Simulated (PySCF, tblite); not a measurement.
# C₅H₁₁GeNO₃: geometry, infrared bands and NMR shifts

Aim: predict the infrared bands and NMR shifts of C₅H₁₁GeNO₃ (`CC[O][GeH2]/[N]=C\C(=O)OC`).

Computed with tblite 0.8.0 and PySCF 2.14.0, with density-fitted response routines of our own, on a single molecule in the gas phase. Atoms count from 0, in the outputs and in this text.

## 1. The starting structure

21 atoms, charge 0, multiplicity 1; geometry from: force field or distance geometry start.

Bonds of the start (Å): C0–C1 1.50, C1–O2 1.39, O2–Ge3 1.76, Ge3–N4 1.83, N4–C5 1.29, C5–C6 1.46, C6–O7 1.26, C6–O8 1.37, O8–C9 1.40, C0–H10 1.12, C0–H11 1.09, C0–H12 1.12, C1–H13 1.10, C1–H14 1.13, Ge3–H15 1.58, Ge3–H16 1.55, C5–H17 1.09, C9–H18 1.13, C9–H19 1.14, C9–H20 1.10.

## 2. Relaxing the molecule with GFN2-xTB

What the job is given:

```
{"job": {"kind": "relax", "xc": "GFN2-xTB", "basis": "xTB"}, "charge": 0, "multiplicity": 1}
C     -3.293300     1.144600    -0.229800
C     -2.439500    -0.003000     0.230800
O     -1.598800    -0.499100    -0.757000
Ge    -0.659100    -1.826600    -0.080400
N      0.884300    -2.212000    -0.981500
C      1.915000    -1.454300    -0.844300
C      1.945600    -0.281800     0.027200
O      0.963600     0.093000     0.722000
O      3.114400     0.432900     0.099200
C      3.351600     1.579800     0.866200
H     -4.295000     0.746400    -0.533000
H     -2.883000     1.696400    -1.074300
H     -3.473100     1.776900     0.680500
H     -3.066000    -0.807700     0.653400
H     -1.776900     0.411600     1.049700
H     -1.591200    -3.094000    -0.198400
H     -0.372500    -1.689900     1.441100
H      2.803900    -1.734400    -1.412400
H      3.599500     1.355500     1.944700
H      4.303200     2.041800     0.445200
H      2.558400     2.340900     0.832800
```

The run is started by

```console
$ OMP_NUM_THREADS=1 python probes_run.py task.json out
```

One launch serves the whole session: the jobs run in the order shown.

What it wrote:

```text
step      E/eV     max force
  0    -906.88230    4.395
  1    -907.19320    3.584
  2    -907.31928    0.843
  3    -907.36014    0.607
  4    -907.41806    0.556
  5    -907.44515    0.601
  6    -907.49104    0.430
  7    -907.52472    0.323
  8    -907.54758    0.400
  9    -907.57789    0.392
 10    -907.59931    0.357
 11    -907.61350    0.269
 12    -907.62308    0.236
 13    -907.63340    0.278
 14    -907.64533    0.314
 15    -907.65526    0.201
 16    -907.66192    0.198
 17    -907.66885    0.238
 18    -907.67850    0.385
 19    -907.68950    0.396
 20    -907.69864    0.238
 21    -907.70480    0.155
 22    -907.70949    0.182
 23    -907.71418    0.185
 24    -907.71858    0.167
 25    -907.72213    0.125
 26    -907.72528    0.116
 27    -907.72887    0.154
 28    -907.73384    0.222
 29    -907.74046    0.230
 30    -907.74785    0.185
 31    -907.75463    0.173
 32    -907.75971    0.142
 33    -907.76299    0.115
 34    -907.76556    0.157
 35    -907.76854    0.181
 36    -907.77212    0.197
 37    -907.77571    0.240
 38    -907.77865    0.195
 39    -907.78132    0.116
 40    -907.78372    0.105
 41    -907.78574    0.131
 42    -907.78779    0.139
 43    -907.78915    0.098
 44    -907.79049    0.095
 45    -907.79216    0.113
 46    -907.79439    0.136
 47    -907.79676    0.131
 48    -907.79878    0.101
 49    -907.80055    0.091
 50    -907.80236    0.113
 51    -907.80410    0.120
 52    -907.80541    0.091
 53    -907.80618    0.056
 54    -907.80666    0.046
 55    -907.80705    0.045
 56    -907.80736    0.037
 57    -907.80761    0.032
 58    -907.80785    0.036
 59    -907.80814    0.054
 60    -907.80852    0.067
 61    -907.80895    0.056
 62    -907.80934    0.048
 63    -907.80958    0.044
 64    -907.80975    0.036
 65    -907.80992    0.041
 66    -907.81011    0.041
 67    -907.81032    0.039
 68    -907.81054    0.038
 69    -907.81075    0.035
 70    -907.81092    0.034
 71    -907.81108    0.028
 72    -907.81122    0.027
 73    -907.81137    0.029
 74    -907.81151    0.029
 75    -907.81164    0.032
 76    -907.81175    0.027
 77    -907.81185    0.028
 78    -907.81194    0.026
 79    -907.81201    0.017
 80    -907.81207    0.015
 81    -907.81212    0.016
 82    -907.81218    0.018
 83    -907.81225    0.020
 84    -907.81233    0.024
 85    -907.81241    0.027
 86    -907.81250    0.023
 87    -907.81259    0.029
 88    -907.81270    0.035
 89    -907.81280    0.031
 90    -907.81291    0.038
 91    -907.81303    0.038
 92    -907.81317    0.030
 93    -907.81330    0.029
 94    -907.81341    0.025
 95    -907.81350    0.023
 96    -907.81360    0.030
 97    -907.81373    0.032
 98    -907.81386    0.025
 99    -907.81400    0.032
100    -907.81415    0.035
101    -907.81435    0.032
102    -907.81458    0.034
103    -907.81486    0.042
104    -907.81522    0.055
105    -907.81576    0.073
106    -907.81671    0.108
107    -907.81810    0.139
108    -907.82040    0.121
109    -907.82285    0.134
110    -907.82620    0.179
111    -907.82130    0.338
112    -907.83167    0.168
113    -907.83408    0.149
114    -907.83767    0.149
115    -907.83960    0.374
116    -907.84202    0.157
117    -907.84311    0.407
118    -907.84785    0.149
119    -907.85167    0.123
120    -907.85503    0.149
121    -907.85644    0.087
122    -907.85836    0.145
123    -907.86171    0.160
124    -907.86537    0.190
125    -907.86756    0.255
126    -907.87089    0.160
127    -907.87479    0.113
128    -907.88008    0.159
129    -907.88256    0.140
130    -907.88549    0.116
131    -907.88729    0.141
132    -907.88986    0.116
133    -907.89168    0.082
134    -907.89480    0.124
135    -907.89575    0.073
136    -907.89751    0.075
137    -907.89959    0.092
138    -907.90156    0.084
139    -907.90329    0.104
140    -907.90457    0.090
141    -907.90584    0.110
142    -907.90752    0.119
143    -907.90992    0.119
144    -907.91162    0.090
145    -907.91271    0.069
146    -907.91358    0.060
147    -907.91435    0.050
148    -907.91498    0.047
149    -907.91535    0.038
150    -907.91562    0.035
151    -907.91587    0.029
152    -907.91611    0.035
153    -907.91629    0.035
154    -907.91641    0.020
155    -907.91650    0.021
156    -907.91661    0.021
157    -907.91677    0.042
158    -907.91701    0.055
159    -907.91732    0.051
160    -907.91762    0.035
161    -907.91784    0.028
162    -907.91797    0.022
163    -907.91806    0.024
164    -907.91816    0.018
165    -907.91824    0.017
166    -907.91831    0.015
167    -907.91838    0.023
168    -907.91848    0.029
169    -907.91859    0.024
170    -907.91867    0.024
171    -907.91873    0.018
172    -907.91879    0.017
173    -907.91884    0.016
174    -907.91889    0.016
175    -907.91894    0.016
176    -907.91901    0.018
177    -907.91909    0.019
178    -907.91918    0.017
179    -907.91927    0.018
180    -907.91934    0.022
181    -907.91940    0.018
182    -907.91945    0.013
183    -907.91947    0.010
```

Step by step: (not every step is listed)

| step | energy from step 0 (eV) | largest force (eV/Å) |
| --- | --- | --- |
| 0 | 0.0000 | 4.3947 |
| 1 | -0.3109 | 3.5844 |
| 2 | -0.4370 | 0.8432 |
| 3 | -0.4778 | 0.6067 |
| 4 | -0.5358 | 0.5557 |
| 5 | -0.5629 | 0.6015 |
| 6 | -0.6087 | 0.4299 |
| 7 | -0.6424 | 0.3231 |
| 8 | -0.6653 | 0.3996 |
| 25 | -0.8398 | 0.1250 |
| 42 | -0.9055 | 0.1385 |
| 59 | -0.9258 | 0.0542 |
| 76 | -0.9294 | 0.0266 |
| 93 | -0.9310 | 0.0288 |
| 110 | -0.9439 | 0.1788 |
| 127 | -0.9925 | 0.1126 |
| 144 | -1.0293 | 0.0900 |
| 161 | -1.0355 | 0.0285 |
| 178 | -1.0369 | 0.0169 |
| 179 | -1.0370 | 0.0180 |
| 180 | -1.0370 | 0.0218 |
| 181 | -1.0371 | 0.0179 |
| 182 | -1.0371 | 0.0127 |
| 183 | -1.0372 | 0.0095 |

Distances of close pairs at the start and the end, largest changes first:

```csv
bond,before (Å),after (Å),change (Å)
Ge3–H15,1.578,1.497,-0.081
C9–H19,1.139,1.087,-0.052
C6–O7,1.260,1.210,-0.050
C6–O8,1.372,1.322,-0.050
Ge3–N4,1.828,1.873,+0.045
Ge3–H16,1.554,1.512,-0.042
C5–C6,1.461,1.501,+0.040
N4–C5,1.287,1.248,-0.039
```

The end geometry stands in the next job.

## 3. Vibrational analysis with GFN2-xTB

What the job is given:

```
{"job": {"kind": "ir", "xc": "GFN2-xTB", "basis": "xTB"}, "charge": 0, "multiplicity": 1}
C     -2.160262     0.979952    -0.529764
C     -2.215329     0.091035     0.706172
O     -2.103595    -1.272433     0.364249
Ge    -0.713886    -2.323565     0.284948
N      0.378742    -1.854750    -1.162195
C      1.197829    -0.914163    -1.204180
C      1.496791    -0.056972    -0.009006
O      0.903729    -0.190864     1.037071
O      2.458084     0.824694    -0.226302
C      2.811582     1.670455     0.863926
H     -2.938425     0.685948    -1.229413
H     -1.197053     0.872752    -1.026127
H     -2.303852     2.020621    -0.249023
H     -3.187726     0.206207     1.199877
H     -1.433348     0.385235     1.412164
H     -1.399480    -3.542492    -0.248699
H     -0.054671    -2.541565     1.628642
H      1.740286    -0.673357    -2.117463
H      2.996835     1.075102     1.760031
H      3.711012     2.198799     0.558877
H      2.003818     2.376304     1.067829
```

What it wrote:

```text
mode    cm-1     km/mol
  1      25.5      0.57
  2      52.5      1.00
  3      61.0      0.22
  4      71.2      0.26
  5      86.1      1.58
  6     108.3      2.98
  7     134.4      5.05
  8     171.2      2.70
  9     186.9      1.33
 10     222.3     19.33
 11     262.6     19.71
 12     320.3     12.38
 13     338.8     39.76
 14     397.6     20.91
 15     462.4     25.28
 16     478.9     41.82
 17     504.6    107.20
 18     560.2     47.97
 19     566.1     76.37
 20     620.6      2.39
 21     700.2    130.56
 22     738.8    106.02
 23     806.9    207.05
 24     830.7      7.38
 25     875.6     33.49
 26     920.6      7.44
 27     940.9     18.09
 28    1013.0     18.91
 29    1081.3     35.40
 30    1106.8     75.34
 31    1116.9      3.41
 32    1144.8     28.99
 33    1152.7      9.87
 34    1191.5    228.74
 35    1257.0     86.78
 36    1265.6      6.81
 37    1338.1      9.51
 38    1385.0      9.43
 39    1397.3      6.39
 40    1438.7     11.12
 41    1454.6      4.89
 42    1480.7      1.23
 43    1481.2      0.84
 44    1499.4      1.34
 45    1716.5     51.41
 46    1726.7    304.18
 47    1854.8    336.30
 48    2028.6    357.13
 49    2907.3     52.37
 50    2934.4     33.49
 51    2949.4     48.13
 52    2982.1     10.35
 53    2992.3      9.39
 54    3017.5     42.25
 55    3032.6     34.02
 56    3044.8     22.06
 57    3049.0      4.63
```

Which atoms move in the most intense modes:

```csv
cm⁻¹,km/mol,atoms
505,107.2,"O2 37 %, Ge3 19 %, C1 18 %"
700,130.6,"H15 61 %, H16 14 %"
739,106.0,"O8 23 %, C5 20 %, H15 16 %, O7 11 %"
807,207.1,"H15 49 %, H16 46 %"
1192,228.7,"C6 31 %, O8 29 %, H17 26 %"
1727,304.2,"C6 39 %, O7 22 %, C5 20 %, N4 17 %"
1855,336.3,H16 97 %
2029,357.1,H15 98 %
```

## 4. Shielding tensors: PBE0/pcSseg-1

Settings changed since step 3:

```diff
@@ -1,2 +1,2 @@
-{"job": {"kind": "ir", "xc": "GFN2-xTB", "basis": "xTB"}, "charge": 0, "multiplicity": 1}
+{"job": {"kind": "nmr", "xc": "PBE0", "basis": "pcSseg-1"}, "charge": 0, "multiplicity": 1}
 C     -2.160262     0.979952    -0.529764
```

Level: GIAO PBE0/pcSseg-1 NMR shielding, non-relativistic, gas phase.

What it wrote:

```text
coarse grid: 81168 points
cycle   1  E = -2553.2267125734  dE =  8.429e-01  |g| = 1.408e+00  |ddm| = 4.185e+00
cycle   2  E = -2552.5593542368  dE =  6.674e-01  |g| = 2.326e+00  |ddm| = 2.396e+00
cycle   3  E = -2553.4705460854  dE = -9.112e-01  |g| = 4.311e-01  |ddm| = 1.859e+00
cycle   4  E = -2553.5007404589  dE = -3.019e-02  |g| = 1.502e-01  |ddm| = 3.577e-01
cycle   5  E = -2553.5037566815  dE = -3.016e-03  |g| = 6.462e-02  |ddm| = 1.152e-01
cycle   6  E = -2553.5044791354  dE = -7.225e-04  |g| = 1.157e-02  |ddm| = 4.646e-02
cycle   7  E = -2553.5044995398  dE = -2.040e-05  |g| = 4.580e-03  |ddm| = 9.860e-03
cycle   8  E = -2553.5045031419  dE = -3.602e-06  |g| = 9.106e-04  |ddm| = 3.252e-03
final grid: 172792 points
cycle   9  E = -2553.5046596816  dE =  8.699e-08  |g| = 1.481e-03  |ddm| = 2.767e-03
cycle  10  E = -2553.5046587457  dE =  9.359e-07  |g| = 2.720e-03  |ddm| = 2.735e-03
cycle  11  E = -2553.5046600521  dE = -1.306e-06  |g| = 3.219e-04  |ddm| = 1.790e-03
cycle  12  E = -2553.5046600697  dE = -1.759e-08  |g| = 3.917e-05  |ddm| = 2.027e-04
cycle  13  E = -2553.5046600700  dE = -2.892e-10  |g| = 1.465e-05  |ddm| = 3.917e-05
converged SCF energy = -2553.5046600700

GIAO shielding tensors (ppm)
atom      isotropic    diamagn.    paramagn.     s11        s22        s33       span
  0 C      165.331     251.372     -86.040    148.201    163.659    184.134     35.933
  1 C      119.483     246.409    -126.926     88.329    102.299    167.822     79.493
  2 O      286.184     401.875    -115.692    244.322    273.351    340.878     96.556
  3 Ge    1375.583    2755.587   -1380.004   1279.492   1418.529   1428.729    149.237
  4 N     -209.457     334.277    -543.733   -668.258   -241.622    281.510    949.768
  5 C       21.912     252.088    -230.176    -80.351     38.491    107.596    187.947
  6 C       21.252     259.696    -238.444    -68.285     63.502     68.539    136.823
  7 O      -72.811     407.541    -480.352   -347.493   -214.319    343.379    690.872
  8 O      146.219     400.195    -253.976    -50.179    233.174    255.662    305.841
  9 C      132.137     244.746    -112.608    103.647    115.070    177.695     74.047
 10 H       30.342      30.489      -0.148     27.056     28.005     35.963      8.907
 11 H       31.117      35.948      -4.831     26.071     31.661     35.620      9.549
 12 H       31.125      31.406      -0.281     27.296     27.987     38.093     10.797
 13 H       27.627      29.160      -1.533     22.231     27.012     33.640     11.408
 14 H       27.376      33.957      -6.581     23.901     27.181     31.046      7.145
 15 H       26.167      28.674      -2.507     19.529     20.821     38.150     18.621
 16 H       25.379      29.051      -3.673     18.739     21.896     35.501     16.762
 17 H       22.828      30.292      -7.464     20.549     23.164     24.770      4.221
 18 H       27.341      28.673      -1.332     23.631     25.820     32.572      8.941
 19 H       27.712      27.065       0.647     23.796     26.156     33.183      9.387
 20 H       27.729      30.670      -2.941     23.878     26.191     33.118      9.240
```

Wall time 2.8 min (1 thread of Arm Neoverse N1, shared host); peak memory 1.1 GiB.

The references, computed at this level on geometries of the same kind, shield at (ppm): ¹H TMS 31.72, ¹³C TMS 186.9, ¹⁵N NH3 267.7, ¹⁷O H2O 336.1, ⁷³Ge GeMe4 1331. Their shielding less the atom's gives the shift. The references are single molecules in the gas phase, so shifts against H2O, NH3, PH3, H3PO4 or CFCl3 are not on the usual liquid scales and can be off by tens of ppm. Atoms listed in one row are averaged.

```csv
atoms,environment,σ (ppm),δ (ppm)
C6,ester carbonyl carbon,21.3,165.7
C5,C=N carbon,21.9,165.0
C1,sp3 CH2 bonded to O,119.5,67.4
C9,methyl carbon bonded to O,132.1,54.8
C0,methyl carbon,165.3,21.6
H17,hydrogen on a C=N carbon,22.83,8.89
"H15, H16","hydrogen on a germanium bonded to N, O",25.77,5.94
"H13, H14",hydrogen on an sp3 CH2 bonded to O,27.50,4.22
"H18, H19, H20",hydrogen on a methyl carbon bonded to O,27.59,4.12
"H10, H11, H12",hydrogen on a methyl carbon,30.86,0.86
O7,ester carbonyl oxygen,-72.8,408.9
O8,ester alkoxy oxygen,146.2,189.9
O2,"oxygen bonded to C, Ge",286.2,49.9
Ge3,"germanium bonded to N, O, 2 H",1376,-45
N4,imine nitrogen,-209.5,477.2
```

The run also stored atomic charges by several schemes (e):

```csv
atoms,Mulliken,IAO,Hirshfeld,ESP fit
C0,-0.31,-0.43,-0.13,-0.29
C1,0.05,-0.04,0.00,0.45
O2,-0.72,-0.61,-0.24,-0.56
Ge3,0.88,0.96,0.43,0.73
N4,-0.59,-0.45,-0.22,-0.52
C5,0.15,-0.01,0.03,0.11
C6,0.47,0.47,0.21,0.77
O7,-0.44,-0.45,-0.20,-0.47
O8,-0.45,-0.31,-0.09,-0.42
C9,-0.04,-0.22,-0.03,-0.10
```

Mayer bond orders: C0–C1 1.06, C1–O2 0.89, O2–Ge3 0.85, Ge3–N4 0.78, N4–C5 1.93, C5–C6 0.92, C6–O7 1.83, C6–O8 1.12, O8–C9 0.86.

Orbitals, density, ELF and potential are computed afterwards from the orbital file.

Frontier orbitals at PBE0/pcSseg-1, with the share of their density that lies nearest to each atom:

```
orbital  energy (eV)                                   lies on
   HOMO        -7.07                 N4 45 %; O2 17 %; H16 8 %
   LUMO        -2.18  N4 29 %; C5, C6 about 19 % each; O7 12 %
```

ELF in a plane through or near 6 of the atoms.

Values, 10 rows by 14 columns:
```
0.00 0.00 0.00 0.00 0.00 0.00 0.00 0.00 0.00 0.00 0.00 0.00 0.00 0.00
0.00 0.00 0.00 0.00 0.00 0.00 0.00 0.00 0.00 0.00 0.00 0.00 0.00 0.00
0.00 0.00 0.00 0.00 0.10 0.00 0.00 0.00 0.15 0.01 0.00 0.00 0.00 0.00
0.00 0.00 0.03 0.22 1.00 0.76 0.00 0.01 0.09 0.37 0.83 0.02 0.00 0.00
0.00 0.01 0.92 0.61 0.74 0.03 0.36 0.04 0.84 0.28 0.32 0.00 0.00 0.00
0.00 0.00 0.12 0.49 0.31 0.32 0.40 0.46 0.19 0.23 0.83 0.03 0.00 0.00
0.00 0.00 0.00 0.00 0.01 0.29 0.32 0.13 0.54 0.15 0.08 0.00 0.00 0.00
0.00 0.00 0.00 0.00 0.00 0.00 0.01 0.18 0.15 0.88 0.99 0.10 0.00 0.00
0.00 0.00 0.00 0.00 0.00 0.00 0.00 0.01 0.08 0.95 0.97 0.01 0.00 0.00
0.00 0.00 0.00 0.00 0.00 0.00 0.00 0.00 0.00 0.00 0.00 0.00 0.00 0.00
```
The map spans 13.7 Å across and 10.8 Å up, centred on the molecule. Atoms in the plane (x, y in Å): C1 (2.0, 1.0), O2 (2.4, -0.4), Ge3 (1.5, -1.9), O7 (-0.8, -0.4), C9 (-3.3, 0.6), H20 (-2.8, 1.6).

On the surface of density 0.002 e/bohr³ the electrostatic potential runs from -1.66 V near O2 to 1.30 V near H19.

## 5. Results

| quantity | value |
| --- | --- |
| strongest single infrared mode (GFN2-xTB) | 2029 cm⁻¹, 357 km/mol |
| zero-point energy (GFN2-xTB) | 96.5 kcal/mol |
| ¹³C shifts against TMS (PBE0/pcSseg-1) | 165.7, 165.0, 67.4, 54.8, 21.6 ppm |
| ¹H shifts against TMS (PBE0/pcSseg-1, means over atoms taken as alike) | 8.89, 5.94, 4.22, 4.12, 0.86 ppm |
| ¹⁷O shifts against H2O (PBE0/pcSseg-1) | 408.9, 189.9, 49.9 ppm |
| ⁷³Ge shifts against GeMe4 (PBE0/pcSseg-1) | -45 ppm |
| ¹⁵N shifts against NH3 (PBE0/pcSseg-1) | 477.2 ppm |
| surface potential, least and greatest | -1.66 V and 1.30 V |

In words: Relaxing lowered the energy by 1.037 eV in 183 steps; the close pair that moved most is Ge3–H15, from 1.578 to 1.497 Å. All 57 modes are real, so the xTB geometry is a minimum. The strongest single mode, at 2029 cm⁻¹, moves mainly H15. GFN2-xTB is a fitted tight-binding method: band positions and strengths are rough. Its intensities can rank the bands wrongly. C6 (ester carbonyl carbon) lies farthest downfield among carbon, at 165.7 ppm; it is a carbonyl in resonance with an O or N lone pair, the region of acids, esters and amides. At PBE0/pcSseg-1: The widest tensor belongs to N4: span 950 ppm, with a paramagnetic part of -544 ppm. By nearest atom (PBE0/pcSseg-1), the HOMO sits on N4 45 %; O2 17 % and the LUMO on N4 29 %; C5, C6 about 19 % each. Spin-orbit coupling is left out, which matters for shieldings and couplings at and beside the heavy atoms.
